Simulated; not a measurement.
# Pd36CO: the cost of one run

Computed with an electronic-structure code (DFT PBE, scalar-relativistic, plane waves, PAW, unless a step's input says otherwise).

## Step 1: Starting point

Symmetry: P1, No. 1, triclinic system. Conventional cell: a = 5.501 Å, b = 9.123 Å, c = 29.085 Å, α = 90.00°, β = 90.00°, γ = 98.67°. Pd (site symmetry 1) is surrounded by 7 Pd at 2.75 Å. Around Pd (site symmetry 1) lie 9 Pd at 2.75 Å. Pd (site symmetry 1) is surrounded by 10 Pd at 2.75 Å. Only part of the 38 independent sites is listed.

Coordinates:

```cif
data_structure
_symmetry_space_group_name_H-M 'P 1'
_symmetry_Int_Tables_number 1
_cell_length_a 5.5013
_cell_length_b 9.1229
_cell_length_c 29.0847
_cell_angle_alpha 90.000
_cell_angle_beta 90.000
_cell_angle_gamma 81.329
_cell_volume 1443.01
loop_
_atom_site_label
_atom_site_type_symbol
_atom_site_fract_x
_atom_site_fract_y
_atom_site_fract_z
_atom_site_occupancy
Pd1 Pd 0.00000 0.00000 0.32663 1
Pd2 Pd 0.50000 0.00000 0.32663 1
Pd3 Pd 0.31395 0.74419 0.34703 1
Pd4 Pd 0.81395 0.74419 0.34703 1
Pd5 Pd 0.12791 0.48837 0.36742 1
Pd6 Pd 0.62791 0.48837 0.36742 1
Pd7 Pd 0.44186 0.23256 0.38782 1
Pd8 Pd 0.94186 0.23256 0.38782 1
Pd9 Pd 0.25581 0.97674 0.40822 1
Pd10 Pd 0.75581 0.97674 0.40822 1
Pd11 Pd 0.06977 0.72093 0.42861 1
Pd12 Pd 0.56977 0.72093 0.42861 1
Pd13 Pd 0.38372 0.46512 0.44901 1
Pd14 Pd 0.88372 0.46512 0.44901 1
Pd15 Pd 0.19767 0.20930 0.46941 1
Pd16 Pd 0.69767 0.20930 0.46941 1
Pd17 Pd 0.01163 0.95349 0.48980 1
Pd18 Pd 0.51163 0.95349 0.48980 1
Pd19 Pd 0.32558 0.69767 0.51020 1
Pd20 Pd 0.82558 0.69767 0.51020 1
Pd21 Pd 0.13953 0.44186 0.53059 1
Pd22 Pd 0.63953 0.44186 0.53059 1
Pd23 Pd 0.45349 0.18605 0.55099 1
Pd24 Pd 0.95349 0.18605 0.55099 1
Pd25 Pd 0.26744 0.93023 0.57139 1
Pd26 Pd 0.76744 0.93023 0.57139 1
Pd27 Pd 0.08140 0.67442 0.59178 1
Pd28 Pd 0.58140 0.67442 0.59178 1
Pd29 Pd 0.39535 0.41860 0.61218 1
Pd30 Pd 0.89535 0.41860 0.61218 1
Pd31 Pd 0.20930 0.16279 0.63258 1
Pd32 Pd 0.70930 0.16279 0.63258 1
Pd33 Pd 0.02326 0.90698 0.65297 1
Pd34 Pd 0.52326 0.90698 0.65297 1
Pd35 Pd 0.33721 0.65116 0.67337 1
Pd36 Pd 0.83721 0.65116 0.67337 1
C1 C 0.58216 0.67134 0.72283 1
O1 O 0.57809 0.68762 0.76274 1
```

## Step 2: Relaxing the atoms: Pd36CO slab, no spin

The input, input.yaml:

```yaml
crystal:
  lattice:
    - [5.5012907576, 0.0, 0.0]
    - [1.3753226894, 9.0185939869, 0.0]
    - [0.0, 0.0, 29.0847304561]
  atoms:
    - { symbol: Pd, position: [0.0, 0.0, 0.3266318735] }
    - { symbol: Pd, position: [0.5, 0.0, 0.3266318735] }
    - { symbol: Pd, position: [0.3139534884, 0.7441860465, 0.3470281237] }
    - { symbol: Pd, position: [0.8139534884, 0.7441860465, 0.3470281237] }
    - { symbol: Pd, position: [0.1279069767, 0.488372093, 0.3674243739] }
    - { symbol: Pd, position: [0.6279069767, 0.488372093, 0.3674243739] }
    - { symbol: Pd, position: [0.4418604651, 0.2325581395, 0.387820624] }
    - { symbol: Pd, position: [0.9418604651, 0.2325581395, 0.387820624] }
    - { symbol: Pd, position: [0.2558139535, 0.976744186, 0.4082168742] }
    - { symbol: Pd, position: [0.7558139535, 0.976744186, 0.4082168742] }
    - { symbol: Pd, position: [0.0697674419, 0.7209302326, 0.4286131244] }
    - { symbol: Pd, position: [0.5697674419, 0.7209302326, 0.4286131244] }
    - { symbol: Pd, position: [0.3837209302, 0.4651162791, 0.4490093746] }
    - { symbol: Pd, position: [0.8837209302, 0.4651162791, 0.4490093746] }
    - { symbol: Pd, position: [0.1976744186, 0.2093023256, 0.4694056247] }
    - { symbol: Pd, position: [0.6976744186, 0.2093023256, 0.4694056247] }
    - { symbol: Pd, position: [0.011627907, 0.9534883721, 0.4898018749] }
    - { symbol: Pd, position: [0.511627907, 0.9534883721, 0.4898018749] }
    - { symbol: Pd, position: [0.3255813953, 0.6976744186, 0.5101981251] }
    - { symbol: Pd, position: [0.8255813953, 0.6976744186, 0.5101981251] }
    - { symbol: Pd, position: [0.1395348837, 0.4418604651, 0.5305943753] }
    - { symbol: Pd, position: [0.6395348837, 0.4418604651, 0.5305943753] }
    - { symbol: Pd, position: [0.4534883721, 0.1860465116, 0.5509906254] }
    - { symbol: Pd, position: [0.9534883721, 0.1860465116, 0.5509906254] }
    - { symbol: Pd, position: [0.2674418605, 0.9302325581, 0.5713868756] }
    - { symbol: Pd, position: [0.7674418605, 0.9302325581, 0.5713868756] }
    - { symbol: Pd, position: [0.0813953488, 0.6744186047, 0.5917831258] }
    - { symbol: Pd, position: [0.5813953488, 0.6744186047, 0.5917831258] }
    - { symbol: Pd, position: [0.3953488372, 0.4186046512, 0.612179376] }
    - { symbol: Pd, position: [0.8953488372, 0.4186046512, 0.612179376] }
    - { symbol: Pd, position: [0.2093023256, 0.1627906977, 0.6325756261] }
    - { symbol: Pd, position: [0.7093023256, 0.1627906977, 0.6325756261] }
    - { symbol: Pd, position: [0.023255814, 0.9069767442, 0.6529718763] }
    - { symbol: Pd, position: [0.523255814, 0.9069767442, 0.6529718763] }
    - { symbol: Pd, position: [0.3372093023, 0.6511627907, 0.6733681265] }
    - { symbol: Pd, position: [0.8372093023, 0.6511627907, 0.6733681265] }
    - { symbol: C, position: [0.5821645825, 0.6713416698, 0.7228282537] }
    - { symbol: O, position: [0.5780940155, 0.6876239378, 0.7627374598] }
scf:
  occupations: { method: gaussian, width: 0.1 }
output:
  forces: true
  stress: false
  efg: {}
  write_density: true
  write_potential: true
  elf: true
  volumetric_format: npy
hamiltonian:
  xc: pbe
efield:
  axis: 3
  dipole_correction: true
kpoints:
  mp_grid: { grid: [6, 4, 1] }
relax:
  f_tol: 0.02
```

Command:

```console
dft run input.yaml --threads 8 --pin off --max-ram 24576MiB --backend cpu --events-out ev --progress --plain --runs-dir out
```

What time and memory should one allow on 8 threads of Intel Xeon 6975P-C (Granite Rapids), shared host?

About 26 min, with a peak of 20 GiB.
